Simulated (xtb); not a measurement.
# B2H4O (boranyloxyborane) at GFN0-xTB

What is the electronic atomisation energy of B2H4O (boranyloxyborane) at GFN0-xTB? 

The results are computed with xtb 6.7.1 later snapshot.

5 further runs of the same task are left out: 5 set aside as unsound or not needed.

## 1. Starting point

B2H4O: 7 atoms, total charge 0, spin state singlet. As SMILES, `BOB`. The coordinates come from a GFN2-xTB relaxation.

Bond lengths: B1–O2 1.295 Å, O2–B3 1.295 Å, B1–H4 1.180 Å, B1–H5 1.180 Å, B3–H6 1.180 Å, B3–H7 1.180 Å. Angles: B1–O2–B3 178.8°, O2–B1–H4 119.5°, O2–B1–H5 119.5°, O2–B3–H6 119.5°, O2–B3–H7 119.5°, H4–B1–H5 121.0°, H6–B3–H7 121.0°.

## 2. Energy and forces at GFN0-xTB

File mol.coord:

```
$coord
     -2.130685102777      0.409465856684     -1.129734969085  b
     -0.013039110260     -0.000056691784      0.024415261530  o
      2.129041041048     -0.408691068973      1.132985298019  b
     -2.220957319750      0.240203087701     -3.351845021771  h
     -3.943329298779      0.941574938856      0.055557948064  h
      3.534694921590      1.290475073246      1.466767623412  h
      2.644293766189     -2.472990092992      1.801853859831  h
$end
```

Launch:

```console
xtb --chrg 0 --grad --gfn 0 -- mol.coord > mol.out 2> xtb.err
```

The log of the run:

```text
* xtb version 6.7.1
[...]
          :  # basis functions                  20          :
[...]
          :  # electrons                        16          :
[...]
 Zeroth order Hamiltonian       ...        0 min,  0.000 sec ( 19.222%)
[...]
         ::                     SUMMARY                     ::
         :::::::::::::::::::::::::::::::::::::::::::::::::::::
         :: total energy              -8.200203075843 Eh    ::
         :: gradient norm              0.021338803586 Eh/a0 ::
         :: HOMO-LUMO gap              5.896308844564 eV    ::
         ::.................................................::
         :: H0 energy                 -8.273402521882 Eh    ::
         :: repulsion energy           0.104359933181 Eh    ::
         :: electrostat energy        -0.018958258412 Eh    ::
         :: -> Gsolv                   0.000000000000 Eh    ::
         ::    -> Gsasa                0.000000000000 Eh    ::
         ::    -> Gshift               0.000000000000 Eh    ::
         :: dispersion energy         -0.000894420815 Eh    ::
         :: short-range corr.         -0.011307807915 Eh    ::
         :: add. restraining           0.000000000000 Eh    ::
         :: total charge               0.000000000000 e     ::
         :::::::::::::::::::::::::::::::::::::::::::::::::::::
[...]
         8        2.0000           -0.4302377             -11.7074 (HOMO)
         9                         -0.2135524              -5.8111 (LUMO)
[...]
     #   Z          covCN         q      C6AA      α(0)
     1   5          2.662    -0.029    37.745    10.064
     2   8          1.577    -0.302    18.954     5.886
     3   5          2.662    -0.029    37.745    10.064
     4   1          0.935     0.090     1.878     2.142
     5   1          0.935     0.090     1.876     2.141
     6   1          0.935     0.090     1.877     2.142
     7   1          0.935     0.090     1.877     2.142
[...]
     #   Z sym  total        # sym  WBO       # sym  WBO       # sym  WBO
 ---------------------------------------------------------------------------
     1   5      3.088 --     2      1.272     5      0.878     4      0.878
     2   8      2.571 --     1      1.272     3      1.272
     3   5      3.088 --     2      1.272     7      0.878     6      0.878
     4   1      0.898 --     1      0.878
     5   1      0.898 --     1      0.878
     6   1      0.898 --     3      0.878
     7   1      0.898 --     3      0.878
 ---------------------------------------------------------------------------
[...]
          | TOTAL ENERGY               -8.200203075843 Eh   |
          | GRADIENT NORM               0.021338803586 Eh/α |
          | HOMO-LUMO GAP               5.896308844564 eV   |
           -------------------------------------------------
[...]
```

Standard error:

```text
normal termination of xtb
```

Run time: 0.017 s. Hardware: 1 thread of Arm Neoverse V2, shared host.

## 3. The B atom: a single-point energy at GFN0-xTB

File .CHRG:

```
0
```

File .UHF:

```
1
```

File mol.xyz:

```xyz
1
B
B      0.000000     0.000000     0.000000
```

Run the same way, it converges to -1.11287 Eh (log not shown).

## 4. The H atom: the energy at GFN0-xTB

File mol.xyz:

```xyz
1
start
H      0.00000     0.00000     0.00000
```

Run the same way, it converges to -0.43814 Eh (log not shown).

## 5. The O atom: a single-point energy at GFN0-xTB

.CHRG is that of step 3.

File .UHF:

```
2
```

File start.xyz:

```xyz
1
O
O      0.000000     0.000000     0.000000
```

Run the same way, it converges to -3.06034 Eh (log not shown).

## 6. Outcome

At GFN0-xTB:

| quantity | value |
| --- | --- |
| molecule: total energy | -8.20020 Eh |
| molecule: dipole moment | 0.01 D |
| molecule: HOMO energy | -11.71 eV |
| molecule: LUMO energy | -5.81 eV |
| molecule: HOMO–LUMO gap | 5.90 eV |
| molecule: dispersion energy | -2.35 kJ/mol |
| molecule: largest force on an atom | 0.624 eV/Å |
| molecule: mean polarisability (D4 model) | 34.6 bohr³ |
| B atom: total energy | -1.11287 Eh |
| B atom: dipole moment | 0.00 D |
| B atom: HOMO energy (partly filled) | -7.18 eV |
| B atom: LUMO energy | -7.18 eV |
| B atom: mean polarisability (D4 model) | 22.1 bohr³ |
| H atom: total energy | -0.43814 Eh |
| H atom: dipole moment | 0.00 D |
| H atom: HOMO energy (partly filled) | -11.92 eV |
| H atom: mean polarisability (D4 model) | 5.0 bohr³ |
| O atom: total energy | -3.06034 Eh |
| O atom: dipole moment | 0.00 D |
| O atom: HOMO energy (partly filled) | -11.84 eV |
| O atom: mean polarisability (D4 model) | 5.2 bohr³ |
| electronic atomisation energy | 31.608 eV |

**Reading.** The method runs without spin polarisation, so open shells lack the exchange term that lowers high spin: such energies come out too high. The largest force (molecule) is 0.62 eV/Å: the shape isn't a stationary point for this species at this level. Taking the molecule apart into free atoms costs 31.61 eV (729 kcal/mol), before zero-point energy and without spin-orbit coupling. Tight-binding and semi-empirical models aren't fitted to free atoms, so this value can be far from the true one.
